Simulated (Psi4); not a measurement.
# UPBE/6-31G(d) (spherical functions) run of C2HF2Ge (SMILES C#[C][Ge]([F])[F])

Aim: the vertical ionisation energy of C2HF2Ge at UPBE/6-31G* (spherical functions), from 2 runs. 

The calculation is run with Psi4 1.11.

## (1) The system as given

C2HF2Ge: 6 atoms, total charge 0, spin state doublet. SMILES: `C#[C][Ge]([F])[F]`. The shape is that of a PBE0-D4/def2-TZVP optimisation.

Bond lengths: C1–C2 1.206 Å, C2–Ge3 1.892 Å, Ge3–F4 1.728 Å, Ge3–F5 1.728 Å, C1–H6 1.067 Å. Angles: C1–C2–Ge3 171.1°, C2–Ge3–F4 108.5°, C2–Ge3–F5 108.5°, F4–Ge3–F5 104.7°, C2–C1–H6 178.2°.

## (2) The energy at UPBE/6-31G(d) (spherical functions)

File run.py:

```python
import psi4

psi4.set_memory('2200 MB')
psi4.set_num_threads(1)
psi4.set_output_file('c2hf2ge.out', False)

molecule = psi4.geometry("""
0 2
C     -0.190100     0.518400     1.692900
C     -0.131400     0.204200     0.530300
Ge    -0.289600    -0.139700    -1.323100
F     -0.276600    -1.850600    -1.565100
F      1.142900     0.424100    -2.108200
H     -0.213200     0.779700     2.727000
symmetry c1
""")

psi4.set_options({
    'basis': '6-31G*',
    'reference': 'uks',
    'puream': True,
    'e_convergence': 1e-09,
    'd_convergence': 1e-08,
    'scf_type': 'pk',
    'dft_radial_points': 99,
    'dft_spherical_points': 590,
    'maxiter': 100,
})

result, w = psi4.energy("PBE", molecule=molecule, return_wfn=True)
psi4.oeprop(w, "MULLIKEN_CHARGES", "WIBERG_LOWDIN_INDICES", "DIPOLE")
print(f'total energy {result:.8f} hartree = {result * 27.211386:.5f} eV')
```

Launch:

```bash
python run.py
```

c2hf2ge.out, shortened:

```text
[...]
  Running in c1 symmetry.
[...]
  Nuclear repulsion =  338.439495053189944
[...]
  Multiplicity = 2
[...]
  Nalpha       = 32
  Nbeta        = 31
[...]
    Number of basis functions: 90
[...]
   @UKS iter   1: -2351.02950000257670   -1.95158e+00   3.18511e-02 ADIIS/DIIS
[...]
   @UKS iter  17: -2352.56545515460311   -2.72848e-12   1.81461e-09 DIIS
[...]
   @S^2 Observed:                7.512678372E-01
[...]
    Orbital Energies [Eh]
    ---------------------
    Alpha Occupied:
       1A   -397.101431     2A    -49.240785     3A    -43.858165
       4A    -43.857246     5A    -43.856921     6A    -24.259700
       7A    -24.259674     8A     -9.927892     9A     -9.917142
      10A     -6.049395    11A     -4.265024    12A     -4.264390
      13A     -4.262245    14A     -1.170253    15A     -1.160783
      16A     -1.150908    17A     -1.149584    18A     -1.149204
      19A     -1.058180    20A     -1.033668    21A     -0.699663
      22A     -0.548185    23A     -0.494735    24A     -0.412906
      25A     -0.407146    26A     -0.369793    27A     -0.341779
      28A     -0.341123    29A     -0.333259    30A     -0.283666
      31A     -0.278954    32A     -0.220257
[...]
  @UKS Final Energy: -2352.56545515460311
   => Energetics <=
    Nuclear Repulsion Energy =            338.4394950531899440
    One-Electron Energy =               -3949.1335810759328524
    Two-Electron Energy =                1368.6891280663098769
    DFT Exchange-Correlation Energy =    -110.5604971981703386
    Empirical Dispersion Energy =           0.0000000000000000
    VV10 Nonlocal Energy =                  0.0000000000000000
    Total Energy =                      -2352.5654551546031144
  UHF NO Occupations:
  HONO-2 :   30  A 1.9999138
  HONO-1 :   31  A 1.9996304
[...]
 Multipole Moments:
 ------------------------------------------------------------------------------------
     Multipole            Electronic (a.u.)      Nuclear  (a.u.)        Total (a.u.)
 ------------------------------------------------------------------------------------
 L = 1.  Multiply by 2.5417464519 to convert [e a0] to [Debye]
 Dipole X            :         -1.5279717            1.0174442           -0.5105275
 Dipole Y            :         -0.7701922            1.2773611            0.5071689
 Dipole Z            :         -7.2169768            8.0078096            0.7908328
 Magnitude           :                                                    1.0692404
[...]
  Mulliken Charges: (a.u.)
   Center  Symbol    Alpha    Beta     Spin     Total
       1     C     3.07154  3.00882  0.06272 -0.08035
       2     C     3.03199  2.93788  0.09411  0.03013
       3    GE    16.09651 15.42135  0.67516  0.48213
       4     F     4.70332  4.61897  0.08435 -0.32229
       5     F     4.70333  4.61897  0.08437 -0.32230
       6     H     0.39330  0.39401 -0.00071  0.21268
   Total alpha = 32.00000, Total beta = 31.00000, Total charge = -0.00000
  Wiberg Bond Indices using Orthogonal Lowdin Orbitals:
[...]
```

The script printed:

```text
total energy -2352.56545515 hartree = -64016.56669 eV
```

It took 44 s on 1 thread of Intel Xeon Platinum 8259CL at 2.50GHz (Skylake/Cascade Lake), shared host; peak memory 0.96 GiB.

## (3) The singlet cation: energy and forces at PBE/6-31G(d) (spherical functions)

File input.dat:

```
memory 2.2 GB

molecule {
  1 1
  C     -0.190100     0.518400     1.692900
  C     -0.131400     0.204200     0.530300
  Ge    -0.289600    -0.139700    -1.323100
  F     -0.276600    -1.850600    -1.565100
  F      1.142900     0.424100    -2.108200
  H     -0.213200     0.779700     2.727000
  units angstrom
  symmetry c1
}

set {
  basis                6-31G*
  reference            rks
  puream               true
  e_convergence        1e-09
  d_convergence        1e-08
  scf_type             pk
  dft_radial_points    99
  dft_spherical_points 590
}

gradient('pbe')
print_variables()
```

Launch:

```bash
psi4 input.dat output.dat -n 1
```

output.dat, shortened:

```text
[...]
  Running in c1 symmetry.
[...]
  Nuclear repulsion =  338.439495053189944
[...]
  Multiplicity = 1
[...]
  Nalpha       = 31
  Nbeta        = 31
[...]
    Number of basis functions: 90
[...]
   @RKS iter   1: -2350.74789949047545   -1.66998e+00   3.16255e-02 DIIS/ADIIS
[...]
   @RKS iter  14: -2352.22204149858726   -2.11458e-10   9.85075e-09 DIIS
[...]
  @RKS Final Energy: -2352.22204149858726
   => Energetics <=
    Nuclear Repulsion Energy =            338.4394950531899440
    One-Electron Energy =               -3932.3294071569257540
    Two-Electron Energy =                1351.8322375514303531
    DFT Exchange-Correlation Energy =    -110.1643669462820014
    Empirical Dispersion Energy =           0.0000000000000000
    VV10 Nonlocal Energy =                  0.0000000000000000
    Total Energy =                      -2352.2220414985872594
[...]
 Multipole Moments:
 ------------------------------------------------------------------------------------
     Multipole            Electronic (a.u.)      Nuclear  (a.u.)        Total (a.u.)
 ------------------------------------------------------------------------------------
 L = 1.  Multiply by 2.5417464519 to convert [e a0] to [Debye]
 Dipole X            :         -2.0042204            1.0174442           -0.9867762
 Dipole Y            :         -0.3199865            1.2773611            0.9573745
 Dipole Z            :         -6.5762851            8.0078096            1.4315245
 Magnitude           :                                                    1.9848314
[...]
  -Total Gradient:
     Atom            X                  Y                   Z
    ------   -----------------  -----------------  -----------------
       1        0.006634100180    -0.013576667773    -0.039527030800
       2        0.014654785444     0.008547681543     0.074083349469
       3       -0.050104654995     0.022040253433    -0.038371680467
       4        0.014730530742    -0.009979562260     0.008693655982
       5        0.017251342243    -0.005998027909     0.007721421938
       6       -0.002993832593    -0.001148486236    -0.012631866043
[...]
```

It took 36 s on 1 thread of Intel Xeon Platinum 8259CL at 2.50GHz (Skylake/Cascade Lake), shared host; peak memory 0.96 GiB.

## (4) Summary of results

Level: UPBE/6-31G* (spherical functions).

| quantity | value |
| --- | --- |
| doublet C2HF2Ge: total energy | -2352.56546 Eh |
| doublet C2HF2Ge: dipole moment | 2.72 D |
| doublet C2HF2Ge: HOMO energy (highest over α and β) | -5.99 eV |
| doublet C2HF2Ge: LUMO energy (lowest over α and β) | -4.73 eV |
| doublet C2HF2Ge: ⟨S²⟩ | 0.751 |
| singlet cation: total energy | -2352.22204 Eh |
| singlet cation: HOMO energy | -13.76 eV |
| singlet cation: LUMO energy | -12.60 eV |
| singlet cation: HOMO–LUMO gap | 1.16 eV |
| singlet cation: largest force on an atom | 3.908 eV/Å |
| vertical ionisation energy (to the singlet cation) | 9.345 eV |

What this shows: The vertical ionisation energy comes to 9.34 eV (215 kcal/mol). Only the singlet of the ionised species was computed; a triplet could lie lower. Mulliken charges (doublet C2HF2Ge) run from -0.32 on F5 to +0.48 on Ge3; they depend strongly on the basis.
